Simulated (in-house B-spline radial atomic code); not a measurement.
# Cm⁷⁵⁺: binding energies from hole states

How much more does a second hole in Cm⁷⁵⁺ cost because of the first?

Method: Dirac-Hartree-Fock, average of configuration, Fermi nucleus, basis-set limit. Code: in-house B-spline radial atomic code version 1.

**1. The atom as given**

- element: curium (Z = 96)
- charge: +75
- electrons: 21
- configuration: [Ar] 3d3
- Hamiltonian: Dirac-Coulomb
- nucleus: Fermi, rms radius 5.815 fm

Outer shells as boxes (Hund's rule):

[Ar] 3d3
```
[Ar] core
3d [↑ ][↑ ][↑ ][  ][  ]
```

The boxes only draw the lowest term's filling; these runs average over all states of the configuration.

Input settings:

```ini
Z = 96
electrons = 21.0
configuration = [Ar] 3d3
hamiltonian = dirac
method = hf
spin_polarised = False
nucleus = fermi
rms_radius = 5.815319278795736
mass_number = 247
atomic_mass = 247.070352678
speed_of_light = 137.035999084
```

The reference is known from an earlier run: -24736.673573 hartree in all. Up to eight levels, counted from the top:

| orbital | occupation | energy (eV) | <r> (bohr) |
| --- | --- | --- | --- |
| 2s1/2 | 2 | -30813.6 | 0.05254 |
| 2p1/2 | 2 | -29990.2 | 0.04230 |
| 2p3/2 | 4 | -25184.6 | 0.05282 |
| 3s1/2 | 2 | -11843.3 | 0.1320 |
| 3p1/2 | 2 | -11499.4 | 0.1231 |
| 3p3/2 | 4 | -10247.5 | 0.1395 |
| 3d3/2 | 1.2 | -9837.48 | 0.1188 |
| 3d5/2 | 1.8 | -9580.40 | 0.1236 |

Single holes known from earlier runs (ΔSCF): 1s 135429.0 eV, 2p1/2 29973.1 eV, 3s 11841.5 eV, 3p1/2 11497.1 eV, 3p3/2 10245.9 eV, 3d 9681.02 eV.

**2. The 1s and 3s holes**

Changes to the settings of step 1:

```diff
@@ -1,4 +1,4 @@
 Z = 96
-electrons = 21.0
-configuration = [Ar] 3d3
+electrons = 19.0
+configuration = 1s1 2s2 2p6 3s1 3p6 3d3
 hamiltonian = dirac
```

The program writes no log. Results of the run, from its result record (rounded, main fields):

```text
status: converged
iterations: 14
energy [hartree]: {"total": -19314.8980341, "kinetic": 24834.5764887, "nuclear": -45961.7354746, "coulomb": 1980.90977004, "exact_exchange": -168.648818148}
breit [hartree]: {"gaunt": 18.59931, "retardation": -2.317819, "frequency_dependence": -0.5666433}
qed [hartree]: {"self_energy": 24.69128, "uehling": -6.410883, "wichmann_kroll": 0.3580424}
recoil [hartree]: 0.03078333
total_with_corrections [hartree]: -19280.5139694
orbitals [hartree, bohr; first row names the columns]:
  - ["name", "occ", "eps", "<r>"]
  - ["1s1/2", 1.0, -5020.4494, 0.013405]
  - ["2s1/2", 2.0, -1162.9883, 0.05211]
  - ["2p1/2", 2.0, -1139.233, 0.041688]
  - ["2p3/2", 4.0, -955.46682, 0.052214]
  - ["3s1/2", 1.0, -492.65387, 0.12941]
  - ["3p1/2", 2.0, -440.15198, 0.12099]
  - ["3p3/2", 4.0, -391.88406, 0.13737]
  - ["3d3/2", 1.2, -377.81636, 0.11669]
  - ["3d5/2", 1.8, -367.78013, 0.12152]
sum_r [bohr^k]: {"-1": 478.8895, "1": 1.689479, "2": 0.215478}
energy_minus_base [hartree]: 5421.77554
energy_minus_base_with_corrections [hartree]: 5389.17541
```

Run time: 0.61 s. Hardware: 1 thread, shared host.

energy_minus_base is the energy less that of the reference run.

**3. The 3p1/2 and 3p1/2 holes**

In configurations, a minus sign after the shell means j = l − 1/2 and a plus sign j = l + 1/2; the count of electrons follows.

Changes to the settings of step 2:

```diff
@@ -2,3 +2,3 @@
 electrons = 19.0
-configuration = 1s1 2s2 2p6 3s1 3p6 3d3
+configuration = 1s2 2s2 2p6 3s2 3p+4 3d3
 hamiltonian = dirac
```

Results of the run:

```text
status: converged
iterations: 7
energy [hartree]: {"total": -23884.4562814, "kinetic": 31148.7938477, "nuclear": -57038.1669222, "coulomb": 2251.57027647, "exact_exchange": -246.653483367}
breit [hartree]: {"gaunt": 39.77935, "retardation": -3.78651, "frequency_dependence": -1.229395}
qed [hartree]: {"self_energy": 40.18723, "uehling": -10.75558, "wichmann_kroll": 0.5991737}
recoil [hartree]: 0.03541972
total_with_corrections [hartree]: -23819.6265935
orbitals [hartree, bohr; first row names the columns]:
  - ["name", "occ", "eps", "<r>"]
  - ["1s1/2", 2.0, -5001.1901, 0.0128]
  - ["2s1/2", 2.0, -1150.4653, 0.052438]
  - ["2p1/2", 2.0, -1120.1168, 0.04227]
  - ["2p3/2", 4.0, -943.64642, 0.052689]
  - ["3s1/2", 2.0, -447.6676, 0.13114]
  - ["3p3/2", 4.0, -389.43079, 0.1383]
  - ["3d3/2", 1.2, -374.68951, 0.11756]
  - ["3d5/2", 1.8, -365.95756, 0.12232]
sum_r [bohr^k]: {"-1": 594.3517, "1": 1.602502, "2": 0.2037812}
energy_minus_base [hartree]: 852.217292
energy_minus_base_with_corrections [hartree]: 850.062782
```

Run time: 0.36 s. Hardware: 1 thread, shared host.

Radial density 4πr²n(r) and radial functions P(r) = rR(r):

```
r (bohr)      4πr²n    3p3/2   3d5/2
0.000919      25.65   0.0127  0.0001
 0.00128      38.61   0.0232  0.0002
 0.00178      56.32   0.0420  0.0004
 0.00247      78.84   0.0749  0.0011
 0.00344      105.0   0.1329  0.0027
 0.00478      130.0   0.2303  0.0068
 0.00665      146.4   0.3895  0.0167
 0.00925      147.0   0.6340  0.0404
  0.0129      133.4   0.9808  0.0952
  0.0179      124.1   1.3921  0.2127
  0.0249      140.6   1.7527  0.4513
  0.0346      169.3   1.7919  0.8828
  0.0481      156.8   1.1539  1.5525
  0.0669      101.2  -0.3180  2.3593
  0.0930      80.01  -2.0929  2.9315
   0.129      80.74  -2.9702  2.7697
   0.180      38.68  -2.2621  1.7791
   0.250      5.663  -0.9113  0.6787
   0.348     0.1672  -0.1620  0.1230
   0.484  0.0005889  -0.0097  0.0080
```

Clear maxima of the radial density (full grid of the record): 0.0078, 0.041, 0.11 bohr.

X-ray form factor of the spherical density:

```
sinθ/λ (1/Å)  f (electrons)
           0         19.000
         0.1         18.985
         0.2         18.940
         0.3         18.866
         0.4         18.762
         0.6         18.471
         0.8         18.076
           1         17.587
         1.4         16.385
         1.8         14.985
         2.5         12.423
           4          8.171
           6          5.633
```

**4. The 2p1/2 and 3d holes**

Changes to the settings of step 3:

```diff
@@ -2,3 +2,3 @@
 electrons = 19.0
-configuration = 1s2 2s2 2p6 3s2 3p+4 3d3
+configuration = 1s2 2s2 2p-1 2p+4 3s2 3p6 3d2
 hamiltonian = dirac
```

Results of the run:

```text
status: converged
iterations: 7
energy [hartree]: {"total": -23270.4316351, "kinetic": 30301.8882678, "nuclear": -55468.5566049, "coulomb": 2124.95510126, "exact_exchange": -228.718399239}
breit [hartree]: {"gaunt": 36.99951, "retardation": -3.560245, "frequency_dependence": -1.214946}
qed [hartree]: {"self_energy": 40.11249, "uehling": -10.72253, "wichmann_kroll": 0.5966539}
recoil [hartree]: 0.03591513
total_with_corrections [hartree]: -23208.1847778
orbitals [hartree, bohr; first row names the columns]:
  - ["name", "occ", "eps", "<r>"]
  - ["1s1/2", 2.0, -5016.1139, 0.012794]
  - ["2s1/2", 2.0, -1157.6701, 0.052296]
  - ["2p1/2", 1.0, -1131.6977, 0.042198]
  - ["2p3/2", 4.0, -951.61614, 0.052448]
  - ["3s1/2", 2.0, -450.65751, 0.13052]
  - ["3p1/2", 2.0, -438.45037, 0.12146]
  - ["3p3/2", 4.0, -391.55527, 0.1376]
  - ["3d3/2", 0.8, -377.81638, 0.11686]
  - ["3d5/2", 1.2, -368.14564, 0.12152]
sum_r [bohr^k]: {"-1": 578.0013, "1": 1.675878, "2": 0.2175502}
energy_minus_base [hartree]: 1466.24194
energy_minus_base_with_corrections [hartree]: 1461.5046
```

Run time: 0.33 s. Hardware: 1 thread, shared host.

**5. The 3s and 3p3/2 holes**

Changes to the settings of step 4:

```diff
@@ -2,3 +2,3 @@
 electrons = 19.0
-configuration = 1s2 2s2 2p-1 2p+4 3s2 3p6 3d2
+configuration = 1s2 2s2 2p6 3s1 3p-2 3p+3 3d3
 hamiltonian = dirac
```

Results of the run:

```text
status: converged
iterations: 7
energy [hartree]: {"total": -23919.1734963, "kinetic": 31312.447646, "nuclear": -57260.5371796, "coulomb": 2269.15566619, "exact_exchange": -240.239628899}
breit [hartree]: {"gaunt": 40.58585, "retardation": -3.823137, "frequency_dependence": -1.131175}
qed [hartree]: {"self_energy": 39.63944, "uehling": -10.63979, "wichmann_kroll": 0.5941097}
recoil [hartree]: 0.03410055
total_with_corrections [hartree]: -23853.9140939
orbitals [hartree, bohr; first row names the columns]:
  - ["name", "occ", "eps", "<r>"]
  - ["1s1/2", 2.0, -4998.0306, 0.012803]
  - ["2s1/2", 2.0, -1148.6521, 0.052509]
  - ["2p1/2", 2.0, -1119.3739, 0.042234]
  - ["2p3/2", 4.0, -941.90895, 0.052766]
  - ["3s1/2", 1.0, -447.76072, 0.13114]
  - ["3p1/2", 2.0, -435.22644, 0.12226]
  - ["3p3/2", 3.0, -388.55537, 0.13844]
  - ["3d3/2", 1.2, -374.79734, 0.11774]
  - ["3d5/2", 1.8, -364.92876, 0.12247]
sum_r [bohr^k]: {"-1": 596.6652, "1": 1.578861, "2": 0.1971758}
energy_minus_base [hartree]: 817.500077
energy_minus_base_with_corrections [hartree]: 815.775282
```

It took 0.35 s on 1 thread, shared host.

**6. The 1s and 1s holes**

Changes to the settings of step 5:

```diff
@@ -2,3 +2,3 @@
 electrons = 19.0
-configuration = 1s2 2s2 2p6 3s1 3p-2 3p+3 3d3
+configuration = 2s2 2p6 3s2 3p6 3d3
 hamiltonian = dirac
```

Results of the run:

```text
status: converged
iterations: 7
energy [hartree]: {"total": -14710.7971733, "kinetic": 18462.8508551, "nuclear": -34829.5906913, "coulomb": 1831.12605722, "exact_exchange": -175.183394377}
breit [hartree]: {"gaunt": 9.937824, "retardation": -0.6423896, "frequency_dependence": -0.03046677}
qed [hartree]: {"self_energy": 10.19287, "uehling": -2.296559, "wichmann_kroll": 0.1279137}
recoil [hartree]: 0.02818202
total_with_corrections [hartree]: -14693.4798018
orbitals [hartree, bohr; first row names the columns]:
  - ["name", "occ", "eps", "<r>"]
  - ["2s1/2", 2.0, -1177.3874, 0.051657]
  - ["2p1/2", 2.0, -1159.1389, 0.041153]
  - ["2p3/2", 4.0, -968.72552, 0.051719]
  - ["3s1/2", 2.0, -455.26456, 0.1293]
  - ["3p1/2", 2.0, -445.32592, 0.11978]
  - ["3p3/2", 4.0, -395.56849, 0.13625]
  - ["3d3/2", 1.2, -380.72233, 0.1157]
  - ["3d5/2", 1.8, -370.32122, 0.12061]
sum_r [bohr^k]: {"-1": 362.8523, "1": 1.791563, "2": 0.2309483}
energy_minus_base [hartree]: 10025.8764
energy_minus_base_with_corrections [hartree]: 9976.20957
```

It took 0.33 s on 1 thread, shared host.

**7. Binding energies**

| two holes | ΔSCF (eV) | less the two single holes (eV) |
| --- | --- | --- |
| 1s and 3s | 147534.0 | 263.59 |
| 3p1/2 and 3p1/2 | 23190.0 | 195.83 |
| 2p1/2 and 3d | 39898.5 | 244.40 |
| 3s and 3p3/2 | 22245.3 | 157.93 |
| 1s and 1s | 272818.0 | 1960.08 |

Two holes cost more than the sum of each, because the second electron leaves a more charged ion. The excess runs from 157.9 eV (3s and 3p3/2) to 1960.1 eV (1s and 1s); it tends to be largest where both holes are compact. Two partly filled shells share a symmetry and can mix in the average, which may lower the energy, in these hole states: 1s and 3s. Values are for the free ion, measured from the vacuum level.
